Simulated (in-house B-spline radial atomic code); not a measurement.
# Cf²⁺: excited configurations

Wanted: excitation energies of Cf²⁺ as differences of total energies (ΔSCF).

Program: in-house B-spline radial atomic code version 1. Level of theory: scalar-relativistic (spin-free one-electron X2C) BHandHLYP, spin-polarised, spherical density, exact exchange averaged over the configuration, Fermi nucleus, basis-set limit. These are calculated values, not measurements, unless marked.

## 1. What is computed

- element: californium (Z = 98)
- charge: +2
- electrons: 96
- configuration: [Rn] 5f10
- Hamiltonian: scalar-relativistic (X2C)
- nucleus: Fermi, rms radius 5.843 fm

Outer shells as boxes (Hund's rule):

[Rn] 5f10
```
[Rn] core
5f [↑↓][↑↓][↑↓][↑ ][↑ ][↑ ][↑ ]
```

Where spins are not typed, each open shell is filled with up spins first.

Settings, as recorded:

```ini
Z = 98
electrons = 96.0
configuration = [Rn] 5f10
hamiltonian = x2c
method = bhandhlyp
spin_polarised = True
nucleus = fermi
rms_radius = 5.843482606682491
mass_number = 251
atomic_mass = 251.079587171
speed_of_light = 137.035999084
exact_exchange = averaged over the configuration
```

This reference run was done before. Its total energy is -32954.557826 hartree, and its levels are (the highest eight at most):

| orbital | occupation | energy (eV) | <r> (bohr) |
| --- | --- | --- | --- |
| 5d up | 5 | -152.49 | 0.7778 |
| 5d down | 5 | -147.66 | 0.7752 |
| 6s up | 1 | -77.279 | 1.313 |
| 6s down | 1 | -74.515 | 1.325 |
| 6p up | 3 | -43.064 | 1.627 |
| 6p down | 3 | -41.125 | 1.654 |
| 5f up | 7 | -23.207 | 1.159 |
| 5f down | 3 | -20.297 | 1.195 |

## 2. Run with [Xe] 4f14 5d9 5f10 6s2 6p6 6f1

Settings: those of step 1 with these lines changed.

```diff
@@ -2,3 +2,3 @@
 electrons = 96.0
-configuration = [Rn] 5f10
+configuration = [Xe] 4f14 5d9 5f10 6s2 6p6 6f1
 hamiltonian = x2c
```

The run is started by

```console
$ python run_scf.py task.json out
```

task.json lists these runs, among others, and the program works through them in turn.

Main fields of the result record, rounded:

```text
{
  "status": "converged",
  "iterations": 34,
  "energy [hartree]": {"total": -32949.3854112, "kinetic": 41884.9540362, "nuclear": -86427.7774021, "coulomb": 12138.9747919, "exact_exchange": -268.130831858, "xc": -277.406005281},
  "orbitals [hartree, bohr; first row names the columns]": [
    ["name", "occ", "eps", "<r>"],
    ["1s up", 1.0, -4974.1926, 0.011412],
    ["1s down", 1.0, -4974.1923, 0.011412],
    ["2s up", 1.0, -957.23601, 0.050869],
    ["2s down", 1.0, -957.22119, 0.050868],
    ["2p up", 3.0, -784.76553, 0.048397],
    ["2p down", 3.0, -784.75029, 0.048396],
    ["3s up", 1.0, -249.02705, 0.13349],
    ["3s down", 1.0, -248.98999, 0.13348],
    ["3p up", 3.0, -201.38974, 0.13858],
    ["3p down", 3.0, -201.34777, 0.13856],
    ["3d up", 5.0, -160.49179, 0.12776],
    ["3d down", 5.0, -160.4438, 0.12775],
    ["4s up", 1.0, -67.400511, 0.28863],
    ["4s down", 1.0, -67.36593, 0.28867],
    ["4p up", 3.0, -51.674951, 0.31171],
    ["4p down", 3.0, -51.643873, 0.31171],
    ["4d up", 5.0, -36.143827, 0.3242],
    ["4d down", 5.0, -36.104138, 0.32431],
    ["5s up", 1.0, -16.496618, 0.5922],
    ["5s down", 1.0, -16.320882, 0.59034],
    ["5p up", 3.0, -11.423019, 0.66483],
    ["5p down", 3.0, -11.191473, 0.66279],
    ["4f up", 7.0, -20.714183, 0.31542],
    ["4f down", 7.0, -20.658577, 0.31548],
    ["5d up", 5.0, -6.1043809, 0.77264],
    ["5d down", 4.0, -5.857733, 0.77115],
    ["5f up", 7.0, -1.2734471, 1.0877],
    ["5f down", 3.0, -1.1103784, 1.1268],
    ["6s up", 1.0, -3.2076972, 1.2898],
    ["6s down", 1.0, -3.0867165, 1.3048],
    ["6p up", 3.0, -1.8922591, 1.5732],
    ["6p down", 3.0, -1.8128613, 1.6019],
    ["6f up", 1.0, -0.25748226, 5.7931]
  ],
  "sum_r [bohr^k]": {"-1": 936.1776, "1": 53.91754, "2": 86.64687},
  "energy_minus_base [hartree]": 5.17241483
}
```

Wall time 1 s (1 thread, shared host).

energy_minus_base is the energy less that of the reference run.

## 3. [Xe] 4f13 5d10 5f10 6s2 6p6 6d1

Settings: those of step 2 with these lines changed.

```diff
@@ -2,3 +2,3 @@
 electrons = 96.0
-configuration = [Xe] 4f14 5d9 5f10 6s2 6p6 6f1
+configuration = [Xe] 4f13 5d10 5f10 6s2 6p6 6d1
 hamiltonian = x2c
```

Main fields:

```text
{
  "status": "converged",
  "iterations": 11,
  "energy [hartree]": {"total": -32935.1420378, "kinetic": 41873.8863749, "nuclear": -86372.1083784, "coulomb": 12107.1044118, "exact_exchange": -267.113068037, "xc": -276.911378069},
  "orbitals [hartree, bohr; first row names the columns]": [
    ["name", "occ", "eps", "<r>"],
    ["1s up", 1.0, -4974.7774, 0.011412],
    ["1s down", 1.0, -4974.7776, 0.011412],
    ["2s up", 1.0, -957.89429, 0.050872],
    ["2s down", 1.0, -957.88918, 0.050871],
    ["2p up", 3.0, -785.41887, 0.048401],
    ["2p down", 3.0, -785.41356, 0.0484],
    ["3s up", 1.0, -249.83865, 0.13349],
    ["3s down", 1.0, -249.7386, 0.13346],
    ["3p up", 3.0, -202.20034, 0.13858],
    ["3p down", 3.0, -202.08463, 0.13854],
    ["3d up", 5.0, -161.29336, 0.12777],
    ["3d down", 5.0, -161.1761, 0.1277],
    ["4s up", 1.0, -67.988568, 0.28796],
    ["4s down", 1.0, -67.856908, 0.28803],
    ["4p up", 3.0, -52.201478, 0.31068],
    ["4p down", 3.0, -52.073323, 0.31078],
    ["4d up", 5.0, -36.63998, 0.32257],
    ["4d down", 5.0, -36.489051, 0.32271],
    ["5s up", 1.0, -16.492637, 0.5881],
    ["5s down", 1.0, -16.36172, 0.58718],
    ["5p up", 3.0, -11.353113, 0.65958],
    ["5p down", 3.0, -11.194973, 0.65835],
    ["4f up", 7.0, -21.264055, 0.31259],
    ["4f down", 6.0, -21.124003, 0.31287],
    ["5d up", 5.0, -5.9774277, 0.76496],
    ["5d down", 5.0, -5.7697181, 0.76363],
    ["5f up", 7.0, -1.0921112, 1.0818],
    ["5f down", 3.0, -0.96243897, 1.1044],
    ["6s up", 1.0, -3.0122279, 1.2921],
    ["6s down", 1.0, -2.896578, 1.3006],
    ["6p up", 3.0, -1.7152788, 1.5899],
    ["6p down", 3.0, -1.62076, 1.6096],
    ["6d up", 1.0, -0.62802559, 2.517]
  ],
  "sum_r [bohr^k]": {"-1": 935.6131, "1": 50.88891, "2": 56.93248},
  "energy_minus_base [hartree]": 19.4157882
}
```

Run time: 0.35 s. Hardware: 1 thread, shared host.

## 4. [Xe] 4f14 5d10 5f10 6s2 6p5 7f1

Settings: those of step 3 with these lines changed.

```diff
@@ -2,3 +2,3 @@
 electrons = 96.0
-configuration = [Xe] 4f13 5d10 5f10 6s2 6p6 6d1
+configuration = [Xe] 4f14 5d10 5f10 6s2 6p5 7f1
 hamiltonian = x2c
```

Main fields:

```text
{
  "status": "converged",
  "iterations": 12,
  "energy [hartree]": {"total": -32953.1460891, "kinetic": 41887.9617745, "nuclear": -86448.1832988, "coulomb": 12153.2335631, "exact_exchange": -268.56313753, "xc": -277.594990303},
  "orbitals [hartree, bohr; first row names the columns]": [
    ["name", "occ", "eps", "<r>"],
    ["1s up", 1.0, -4973.9761, 0.011412],
    ["1s down", 1.0, -4973.9734, 0.011412],
    ["2s up", 1.0, -957.00246, 0.050869],
    ["2s down", 1.0, -957.00047, 0.050869],
    ["2p up", 3.0, -784.5322, 0.048397],
    ["2p down", 3.0, -784.52892, 0.048397],
    ["3s up", 1.0, -248.82452, 0.13349],
    ["3s down", 1.0, -248.79467, 0.13348],
    ["3p up", 3.0, -201.18733, 0.13858],
    ["3p down", 3.0, -201.15318, 0.13857],
    ["3d up", 5.0, -160.28328, 0.12777],
    ["3d down", 5.0, -160.25034, 0.12775],
    ["4s up", 1.0, -67.209132, 0.28866],
    ["4s down", 1.0, -67.188308, 0.28868],
    ["4p up", 3.0, -51.485917, 0.31175],
    ["4p down", 3.0, -51.467, 0.31175],
    ["4d up", 5.0, -35.954618, 0.32425],
    ["4d down", 5.0, -35.934861, 0.32419],
    ["5s up", 1.0, -16.324385, 0.59303],
    ["5s down", 1.0, -16.221776, 0.59182],
    ["5p up", 3.0, -11.264983, 0.66673],
    ["5p down", 3.0, -11.129875, 0.66519],
    ["4f up", 7.0, -20.525242, 0.31553],
    ["4f down", 7.0, -20.485341, 0.31566],
    ["5d up", 5.0, -5.9731742, 0.77821],
    ["5d down", 5.0, -5.7852466, 0.77454],
    ["5f up", 7.0, -1.2185153, 1.1321],
    ["5f down", 3.0, -1.0925013, 1.1536],
    ["6s up", 1.0, -3.2106205, 1.3048],
    ["6s down", 1.0, -3.0349228, 1.3117],
    ["6p up", 3.0, -1.9298246, 1.5931],
    ["6p down", 2.0, -1.8150865, 1.6223],
    ["7f up", 1.0, -0.17123039, 10.124]
  ],
  "sum_r [bohr^k]": {"-1": 936.3847, "1": 57.99398, "2": 164.7045},
  "energy_minus_base [hartree]": 1.41173693
}
```

Run time: 0.42 s. Hardware: 1 thread, shared host.

## 5. Run with [Xe] 4f14 5d10 5f10 6s2 6p5 7s1

Settings: those of step 4 with these lines changed.

```diff
@@ -2,3 +2,3 @@
 electrons = 96.0
-configuration = [Xe] 4f14 5d10 5f10 6s2 6p5 7f1
+configuration = [Xe] 4f14 5d10 5f10 6s2 6p5 7s1
 hamiltonian = x2c
```

Main fields:

```text
{
  "status": "converged",
  "iterations": 11,
  "energy [hartree]": {"total": -32953.7035669, "kinetic": 41888.8716544, "nuclear": -86468.0943574, "coulomb": 12171.8425741, "exact_exchange": -268.644740855, "xc": -277.67869714},
  "orbitals [hartree, bohr; first row names the columns]": [
    ["name", "occ", "eps", "<r>"],
    ["1s up", 1.0, -4973.778, 0.011412],
    ["1s down", 1.0, -4973.774, 0.011412],
    ["2s up", 1.0, -956.80695, 0.050869],
    ["2s down", 1.0, -956.80408, 0.050869],
    ["2p up", 3.0, -784.33614, 0.048397],
    ["2p down", 3.0, -784.33257, 0.048397],
    ["3s up", 1.0, -248.63065, 0.13349],
    ["3s down", 1.0, -248.60003, 0.13348],
    ["3p up", 3.0, -200.99289, 0.13858],
    ["3p down", 3.0, -200.95856, 0.13857],
    ["3d up", 5.0, -160.08869, 0.12777],
    ["3d down", 5.0, -160.05569, 0.12775],
    ["4s up", 1.0, -67.015717, 0.28865],
    ["4s down", 1.0, -66.99358, 0.28868],
    ["4p up", 3.0, -51.291749, 0.31175],
    ["4p down", 3.0, -51.272261, 0.31175],
    ["4d up", 5.0, -35.76036, 0.32426],
    ["4d down", 5.0, -35.740171, 0.32419],
    ["5s up", 1.0, -16.131906, 0.59296],
    ["5s down", 1.0, -16.027242, 0.59181],
    ["5p up", 3.0, -11.070916, 0.66676],
    ["5p down", 3.0, -10.935192, 0.66517],
    ["4f up", 7.0, -20.330863, 0.31553],
    ["4f down", 7.0, -20.290784, 0.31566],
    ["5d up", 5.0, -5.7786511, 0.77822],
    ["5d down", 5.0, -5.5901772, 0.77449],
    ["5f up", 7.0, -1.024739, 1.1379],
    ["5f down", 3.0, -0.89795056, 1.1603],
    ["6s up", 1.0, -3.0219877, 1.3039],
    ["6s down", 1.0, -2.8396481, 1.3131],
    ["6p up", 3.0, -1.7422606, 1.6061],
    ["6p down", 2.0, -1.6234964, 1.6299],
    ["7s up", 1.0, -0.68519802, 3.2292]
  ],
  "sum_r [bohr^k]": {"-1": 936.5896, "1": 51.21363, "2": 60.73546},
  "energy_minus_base [hartree]": 0.854259076
}
```

Wall time 0.33 s (1 thread, shared host).

## 6. Configuration [Xe] 4f14 5d9 5f10 6s2 6p6 6d1

Settings: those of step 5 with these lines changed.

```diff
@@ -2,3 +2,3 @@
 electrons = 96.0
-configuration = [Xe] 4f14 5d10 5f10 6s2 6p5 7s1
+configuration = [Xe] 4f14 5d9 5f10 6s2 6p6 6d1
 hamiltonian = x2c
```

Main fields:

```text
{
  "status": "converged",
  "iterations": 11,
  "energy [hartree]": {"total": -32949.8036904, "kinetic": 41885.2975855, "nuclear": -86446.813631, "coulomb": 12157.4250745, "exact_exchange": -268.183865831, "xc": -277.528853597},
  "orbitals [hartree, bohr; first row names the columns]": [
    ["name", "occ", "eps", "<r>"],
    ["1s up", 1.0, -4973.9974, 0.011412],
    ["1s down", 1.0, -4973.9972, 0.011412],
    ["2s up", 1.0, -957.04074, 0.050869],
    ["2s down", 1.0, -957.02501, 0.050868],
    ["2p up", 3.0, -784.57024, 0.048397],
    ["2p down", 3.0, -784.55407, 0.048396],
    ["3s up", 1.0, -248.83396, 0.13349],
    ["3s down", 1.0, -248.7971, 0.13348],
    ["3p up", 3.0, -201.19665, 0.13858],
    ["3p down", 3.0, -201.15488, 0.13856],
    ["3d up", 5.0, -160.29873, 0.12776],
    ["3d down", 5.0, -160.25046, 0.12775],
    ["4s up", 1.0, -67.208013, 0.28863],
    ["4s down", 1.0, -67.172898, 0.28867],
    ["4p up", 3.0, -51.482416, 0.31171],
    ["4p down", 3.0, -51.450797, 0.31171],
    ["4d up", 5.0, -35.951706, 0.32419],
    ["4d down", 5.0, -35.911064, 0.32431],
    ["5s up", 1.0, -16.304437, 0.59217],
    ["5s down", 1.0, -16.127428, 0.59033],
    ["5p up", 3.0, -11.230142, 0.66471],
    ["5p down", 3.0, -10.99774, 0.66274],
    ["4f up", 7.0, -20.52158, 0.31542],
    ["4f down", 7.0, -20.465835, 0.31548],
    ["5d up", 5.0, -5.910115, 0.77242],
    ["5d down", 4.0, -5.6630472, 0.77092],
    ["5f up", 7.0, -1.0810343, 1.0983],
    ["5f down", 3.0, -0.91422563, 1.1352],
    ["6s up", 1.0, -3.0177175, 1.2952],
    ["6s down", 1.0, -2.8862794, 1.3068],
    ["6p up", 3.0, -1.7204864, 1.5922],
    ["6p down", 3.0, -1.6186799, 1.6157],
    ["6d up", 1.0, -0.6300903, 2.5163]
  ],
  "sum_r [bohr^k]": {"-1": 936.3718, "1": 50.84372, "2": 57.26363},
  "energy_minus_base [hartree]": 4.75413557
}
```

Run time: 0.35 s. Hardware: 1 thread, shared host.

## 7. Configuration [Xe] 4f13 5d10 5f10 6s2 6p6 6f1

Settings: those of step 6 with these lines changed.

```diff
@@ -2,3 +2,3 @@
 electrons = 96.0
-configuration = [Xe] 4f14 5d9 5f10 6s2 6p6 6d1
+configuration = [Xe] 4f13 5d10 5f10 6s2 6p6 6f1
 hamiltonian = x2c
```

Main fields:

```text
{
  "status": "converged",
  "iterations": 13,
  "energy [hartree]": {"total": -32934.7257057, "kinetic": 41873.5476077, "nuclear": -86352.9563325, "coulomb": 12088.5323697, "exact_exchange": -267.060711872, "xc": -276.788638667},
  "orbitals [hartree, bohr; first row names the columns]": [
    ["name", "occ", "eps", "<r>"],
    ["1s up", 1.0, -4974.9738, 0.011412],
    ["1s down", 1.0, -4974.9739, 0.011412],
    ["2s up", 1.0, -958.09083, 0.050872],
    ["2s down", 1.0, -958.08661, 0.050871],
    ["2p up", 3.0, -785.61543, 0.048401],
    ["2p down", 3.0, -785.61103, 0.0484],
    ["3s up", 1.0, -250.03309, 0.13349],
    ["3s down", 1.0, -249.93282, 0.13346],
    ["3p up", 3.0, -202.39478, 0.13858],
    ["3p down", 3.0, -202.27884, 0.13854],
    ["3d up", 5.0, -161.48777, 0.12777],
    ["3d down", 5.0, -161.37075, 0.1277],
    ["4s up", 1.0, -68.182418, 0.28796],
    ["4s down", 1.0, -68.051256, 0.28803],
    ["4p up", 3.0, -52.395358, 0.31068],
    ["4p down", 3.0, -52.267709, 0.31078],
    ["4d up", 5.0, -36.833452, 0.32257],
    ["4d down", 5.0, -36.683428, 0.32271],
    ["5s up", 1.0, -16.686248, 0.58813],
    ["5s down", 1.0, -16.556423, 0.58719],
    ["5p up", 3.0, -11.5474, 0.65969],
    ["5p down", 3.0, -11.389934, 0.65839],
    ["4f up", 7.0, -21.458004, 0.31258],
    ["4f down", 6.0, -21.318049, 0.31287],
    ["5d up", 5.0, -6.1730145, 0.76517],
    ["5d down", 5.0, -5.965573, 0.76385],
    ["5f up", 7.0, -1.2858423, 1.0716],
    ["5f down", 3.0, -1.1597422, 1.0976],
    ["6s up", 1.0, -3.2032005, 1.2865],
    ["6s down", 1.0, -3.0980889, 1.2985],
    ["6p up", 3.0, -1.887805, 1.5707],
    ["6p down", 3.0, -1.8158279, 1.5957],
    ["6f up", 1.0, -0.25757548, 5.7871]
  ],
  "sum_r [bohr^k]": {"-1": 935.4178, "1": 53.96224, "2": 86.26572},
  "energy_minus_base [hartree]": 19.8321203
}
```

It took 0.4 s on 1 thread, shared host.

## 8. Energies above the reference

| net move | configuration | 2|M_S|+1 | energy above the reference (eV) | largest <r> (bohr) |
| --- | --- | --- | --- | --- |
| 6p → 7s | [Xe] 4f14 5d10 5f10 6s2 6p5 7s1 | 7 | 23.246 | 3.23 |
| 6p → 7f | [Xe] 4f14 5d10 5f10 6s2 6p5 7f1 | 7 | 38.415 | 10.1 |
| 5d → 6d | [Xe] 4f14 5d9 5f10 6s2 6p6 6d1 | 7 | 129.37 | 2.52 |
| 5d → 6f | [Xe] 4f14 5d9 5f10 6s2 6p6 6f1 | 7 | 140.75 | 5.79 |
| 4f → 6d | [Xe] 4f13 5d10 5f10 6s2 6p6 6d1 | 7 | 528.33 | 2.52 |
| 4f → 6f | [Xe] 4f13 5d10 5f10 6s2 6p6 6f1 | 7 | 539.66 | 5.79 |

**Reading.** At the bottom stands 6p → 7s (23.246 eV), at the top 4f → 6f (539.66 eV). 5 of them lie more than 60 % above minus the reference's highest level (20.297 eV), in the range where a state can decay by emitting an electron. The reference has 2|M_S|+1 = 5; 6 of the configurations differ from it in spin. These are spherical averages at the typed spins, not spectroscopic levels.
